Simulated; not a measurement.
**Ti: single point**

Aim: for Ti, 2 runs in a chain (single point).

Method: DFT LDA, scalar-relativistic, plane waves, PAW.

### 1 Starting point

The structure is hexagonal, space group P6_3/mmc (No. 194). Conventional cell: a = 2.951 Å, b = 2.951 Å, c = 4.684 Å, α = 90.00°, β = 90.00°, γ = 120.00°. Ti (site symmetry -6m2) is surrounded by 12 Ti at 2.90 to 2.95 Å.

As a file:

```cif
data_structure
_symmetry_space_group_name_H-M 'P6_3/mmc'
_symmetry_Int_Tables_number 194
_cell_length_a 2.9510
_cell_length_b 2.9510
_cell_length_c 4.6840
_cell_angle_alpha 90.000
_cell_angle_beta 90.000
_cell_angle_gamma 120.000
_cell_volume 35.33
loop_
_atom_site_label
_atom_site_type_symbol
_atom_site_symmetry_multiplicity
_atom_site_Wyckoff_symbol
_atom_site_fract_x
_atom_site_fract_y
_atom_site_fract_z
_atom_site_occupancy
Ti1 Ti 2 d 0.33333 0.66667 0.75000 1
```

### 2 Single point: Ti, no spin

The input, input.yaml:

```yaml
crystal:
  lattice:
    - [2.951, 0.0, 0.0]
    - [-1.4755, 2.5556409666, 0.0]
    - [0.0, 0.0, 4.684]
  atoms:
    - { symbol: Ti, position: [0.0, 0.0, 0.0] }
    - { symbol: Ti, position: [0.3333333333, 0.6666666667, 0.5] }
scf:
  occupations: { method: gaussian, width: 0.1 }
output:
  forces: true
  stress: true
  eigenvalues: true
  efg: {}
  bader: true
  write_density: true
  write_potential: true
  elf: true
  volumetric_format: npy
kpoints:
  mp_grid: { grid: [18, 18, 10] }
hamiltonian:
  xc: lda
```

Run with:

```console
> dft run input.yaml --threads 8 --pin off --max-ram 20480MiB --backend cpu --events-out ev --progress --plain --runs-dir out
```

What it wrote:

```text
Warning: RAYON_NUM_THREADS=8 ignored (pool sized by the plan → 8); use --threads N
Engine: dft, aarch64-unknown-linux-gnu
Pseudopotentials: kind: paw
Pseudopotential: Ti, paw, valence charge 12, recommended cutoff 420 eV (normal), Ti.paw
Functional definition: SPW92
  exchange = slater_x
  correlation = pw_c
Crystal: 2 atoms, lattice volume = 35.325 Å³
Basis set: ecut = 420 eV, 687 PW (Γ)
Bands: 16, of which v1, the nominal top of the filled ones, is band 12 counted from 1 (11 counted from 0)
Symmetry: 24 space group operations
Space group: P63/mmc (ITA 194), of the structure as read, at distance tolerance 3.3e-5 Å
k-points: 222 of 3240
Non-local potential: Ti, projectors of the file, l = 0: 3, l = 1: 2, l = 2: 3, l = 3: 1
PAW form: soft (Blöchl's): semilocal exchange-correlation on the pseudo side does not see the compensation charge
PAW frozen core: Ti, regenerated for the run's functional, and the local potential with it (the file was generated under x = pbe(κ = 0.804, μ = 0.2195149727645171), c = pbe(β = 0.06672455060314922))
PAW one-centre angular grid: Ti, 590 points (default); XC on 64 Gauss nodes
Initial density: superposition of atomic densities (neutral atoms: chi_scale 0, normalization atom), corrected by the library's trained network
Initial wavefunctions: pseudopotential atomic-orbital guess
Functional: x = slater, c = lda
SCF iter   1: F=—  HF=-4900.505365 eV  |F-HF|=—  |Δ(HF+E_count)|=         —  Δρ=6.70e-3  dr2=6.78e-3  ethr=1.77e-3  ⟨swp⟩=3.8  Hψ=14466  notcnv=0
preconditioner: auto → none  [metal: Δε(μ)=0.027 eV  Ē_g=2.759 eV  σ=0.100 eV  W_gap=0.15  n_scr=8 (ndim 8)  ℏωp=17.7 eV  f_vac=0.000  D(μ)=1.96/eV (n_scr^D=22)  sad-step TF]
SCF iter   2: F=—  HF=-4900.503732 eV  |F-HF|=—  |Δ(HF+E_count)|=   1.63e-3  Δρ=3.16e-3  dr2=1.37e-3  ethr=2.83e-5  ⟨swp⟩=1.3  Hψ=5692  notcnv=0
SCF iter   3: F=—  HF=-4900.503723 eV  |F-HF|=—  |Δ(HF+E_count)|=   9.08e-6  Δρ=4.89e-4  dr2=3.15e-5  ethr=5.69e-6  ⟨swp⟩=2.7  Hψ=5906  notcnv=0
SCF iter   4: F=—  HF=-4900.503731 eV  |F-HF|=—  |Δ(HF+E_count)|=   8.24e-6  Δρ=7.83e-5  dr2=1.94e-6  ethr=1.31e-7  ⟨swp⟩=2.3  Hψ=4928  notcnv=0
iter 5 did not close the SCF: its close was put off for the readings that it lacked (scf_convergence_deferred on its scf_iter line)
SCF iter   5: F=-4900.503730 eV  HF=-4900.503730 eV  |F-HF|=1.70e-8  |Δ(HF+E_count)|=   5.83e-7  Δρ=7.31e-6  dr2=1.21e-8  ethr=8.07e-9  ⟨swp⟩=3.0  Hψ=6556  notcnv=0
SCF iter   6: F=-4900.503730 eV  HF=-4900.503730 eV  |F-HF|=4.00e-11  |Δ(HF+E_count)|=   1.92e-8  Δρ=6.49e-7  dr2=7.03e-11  ethr=5.05e-11  ⟨swp⟩=4.0  Hψ=17349  notcnv=0
SCF 1 converged in 6 iterations: F = -4900.503730 eV  dr2 = 7.03e-11
SCF converged after 6 iterations
Free energy (F): -4900.503730 eV
Harris-Foulkes:  -4900.503730 eV  (|F-HF|=4.00e-11)
Internal energy: -4900.493650 eV  (E = F + TS)
E sigma→0 (E₀):  -4900.498690 eV
Entropy (-TS):   -0.010080 eV (-5.040 meV/atom)
Fermi energy:    12.807779 eV
--- Per-component energies (eV) ---
  E_band       = -323.461357
  E_kinetic    = 543.195436
  E_local      = -1652.062661  (includes V_loc(G=0)·N_el)
  E_nonlocal   = 24.016753
  E_hartree    = 673.297596
  E_xc         = -192.578603
  E_vxc        = -242.303006  (∫ρ·V_xc dr)
  E_paw        = -1997.700443  (= ΣΔE_a)
  E_vpaw       = -342.903139  (= ΣTr[D̂ρ^β])
  E_aug_tail   = 0.000203  (compensation charges beyond the density's cutoff)
  E_ewald      = -2299.313832
  E_core_change = 0.651901  (= ΣΔE_core)
  E_smearing   = -0.010080  (= −TS)
  E_closure    = 0.000000  (closes the sum)
  Σ components = -4900.503730   (vs F -4900.503730, Δ=0.00e0)
--- Forces (eV/Å), atoms counted from 1 ---
  atom   1  Ti     0.00000000    -0.00000000     0.00000000
  atom   2  Ti     0.00000000     0.00000000     0.00000000
  max |Σ_I F_I| component: 3.70e-17 eV/Å
--- Stress (GPa, compression-positive) ---
       -9.780902       0.000000       0.000000
       -0.000000      -9.780902       0.000000
        0.000000       0.000000     -10.346956
  P = ⅓ Tr σ = -9.9696 GPa (-99.696 kbar)
--- PAW observables at the nuclei: V_zz in 10²¹ V/m², potentials from the cell's mean, atoms counted from 1 ---
  atom   1  Ti V_zz =    +1.901983   η = 0.0000   by run symmetry: allowed
            electrostatic potential = -2530.707383 V   contact ρ = none
  atom   2  Ti V_zz =    +1.901983   η = 0.0000   by run symmetry: allowed
            electrostatic potential = -2530.707383 V   contact ρ = none
--- Band table (eV; the first three rows and the last of 222) ---
  k-point 0: bands = ["-43.4691", "-43.3350", "-20.3663", "-19.7362", "-19.7362", "-19.6753", "-19.6381", "-19.6381", "6.7209", "10.1664", "13.5443", "13.5443", "13.6067", "13.6471", "14.0275", "14.0275"]
  k-point 1: bands = ["-43.4658", "-43.3383", "-20.3501", "-19.7338", "-19.7338", "-19.6929", "-19.6405", "-19.6405", "6.8042", "10.1252", "13.4559", "13.5022", "13.5022", "13.6018", "13.9821", "13.9821"]
  k-point 2: bands = ["-43.4564", "-43.3479", "-20.3027", "-19.7438", "-19.7268", "-19.7268", "-19.6475", "-19.6475", "7.0495", "9.9719", "13.1300", "13.4267", "13.4267", "13.4734", "13.8640", "13.8640"]
  k-point 221: bands = ["-43.3221", "-43.3221", "-20.1824", "-20.1824", "-20.0031", "-20.0031", "-19.7673", "-19.7673", "11.6030", "11.6030", "11.7291", "11.7291", "12.6090", "12.6090", "14.4174", "14.4174"]
--- Bader charges: 2 sites ---
  site symbol  charge [e]  shift [e]
     0     Ti      0.0000     0.0000
     1     Ti      0.0000     0.0000
  estimated error of the sums over rays = 2.4e-4 e
```

Run time: 2.4 s. Hardware: 8 threads of Arm Neoverse V1, shared host; peak memory 0.46 GiB.

Site by site:

| atom | Bader charge (e) | Bader volume (Å³) |
| --- | --- | --- |
| Ti1 | +0.00 | 17.7 |
| Ti2 | -0.00 | 17.7 |

Density in a lattice plane of the grid's cell (edges 2.95 and 4.68 Å, at 0.667 of the third edge), which holds Ti.

Ten even steps from ' ' (0.17 e/Å³) to '@' (10.06 e/Å³):
```
                                
                                
                                
                                
                                
                                
        ..::....                
    ..::==++++==::              
    ::++##%%%%##==..            
    --**@@@@@@%%++::            
    ::++##%%%%##==..            
    ..::==++++==::              
        ..::....                
                                
                                
                                
                                
                                
                                
                                
```
Columns run along the first of these edges and rows up along the second, over one cell in 16 and 20 even steps from the bottom left corner. Atoms in the plane (fractional): Ti at (0.33, 0.50).

ELF in the same plane.

Ten even steps from ' ' (0.03) to '@' (0.70):
```
....--**%%@@@@%%++::..::::----::
..::==**%%@@@@%%++--............
..::==##%%@@%%%%**==::..........
--====++********++==----::::::::
==----::::::::::::----====++++==
--....::::----::....::--++****++
....::==**####**==::..::==**++--
..::++%%%%%%%%%%##==::..--====::
..==%%%%++::--**%%##--..::----..
::++%%##::    ==%%##==..::--::..
..==%%%%++::--**%%##--..::----..
..::++%%%%%%%%%%##==::..--====::
....::==**####**==::..::==**++--
--....::::----::....::--++****++
==----::::::::::::----====++++==
--====++********++==----::::::::
..::==##%%@@%%%%**==::..........
..::==**%%@@@@%%++--............
....--**%%@@@@%%++::..::::----::
::..--**%%@@@@##++::..::--====--
```
Columns run along the first of these edges and rows up along the second, over one cell in 16 and 20 even steps from the bottom left corner. Atoms in the plane (fractional): Ti at (0.33, 0.50).

Both are smooth fields of the valence electrons: close to the nuclei they are not physical.

The highest ELF values outside the cores: 0.74 between the atoms, 2.1 Å from Ti.

[end of part 1 of 2]
